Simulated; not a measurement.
# BeB2: the cost of one run

Program: an electronic-structure code. Level of theory: DFT PBE, scalar-relativistic, plane waves, PAW. These are calculated values, not measurements.

## Step 1: The starting structure

It takes space group P6/mmm (No. 191, hexagonal). The conventional cell has a = 3.740 Å, b = 3.740 Å, c = 4.270 Å, α = 90.00°, β = 90.00°, γ = 120.00°. Be (site symmetry -6m2) is surrounded by 2 B at 1.44 Å. B (site symmetry 3m) is surrounded by 1 B at 1.38 Å and 1 Be at 1.44 Å.

Structure file:

```cif
data_structure
_symmetry_space_group_name_H-M 'P 1'
_symmetry_Int_Tables_number 1
_cell_length_a 3.7398
_cell_length_b 3.7398
_cell_length_c 4.2699
_cell_angle_alpha 90.000
_cell_angle_beta 90.000
_cell_angle_gamma 120.000
_cell_volume 51.72
loop_
_atom_site_label
_atom_site_type_symbol
_atom_site_fract_x
_atom_site_fract_y
_atom_site_fract_z
_atom_site_occupancy
Be1 Be 0.33333 0.66667 0.00000 1
Be2 Be 0.66667 0.33333 0.00000 1
B1 B 0.33333 0.66667 0.33787 1
B2 B 0.66667 0.33333 0.33787 1
B3 B 0.66667 0.33333 0.66213 1
B4 B 0.33333 0.66667 0.66213 1
```

The cell is invented: random cell by space group and Wyckoff sites (P6/mmm, No. 191). The dimensions are guesses.

## Step 2: The guess as it stands, on a coarse mesh

File input.yaml:

```yaml
crystal:
  lattice:
    - [3.73980354, 0.0, 0.0]
    - [-1.86990177, 3.23876487, 0.0]
    - [0.0, 0.0, 4.26989804]
  atoms:
    - { symbol: Be, position: [0.33333333, 0.66666667, 0.0] }
    - { symbol: Be, position: [0.66666667, 0.33333333, 0.0] }
    - { symbol: B, position: [0.33333333, 0.66666667, 0.33787331] }
    - { symbol: B, position: [0.66666667, 0.33333333, 0.33787331] }
    - { symbol: B, position: [0.66666667, 0.33333333, 0.66212669] }
    - { symbol: B, position: [0.33333333, 0.66666667, 0.66212669] }
basis:
  ecutwfc: 420
kpoints:
  mp_grid: { grid: [6, 6, 4] }
hamiltonian:
  xc: pbe
scf:
  occupations: { method: gaussian, width: 0.1 }
  lower_state_search: "off"
output:
  forces: true
  stress: true
  eigenvalues: true
```

Run with:

```bash
dft run input.yaml --threads 1 --pin off --max-ram 2048MiB --backend cpu --events-out ev --progress --plain --runs-dir out
```

What time and memory should one allow on 1 thread of Arm Neoverse V2, shared host?

About 1.1 s, with a peak of 0.28 GiB.
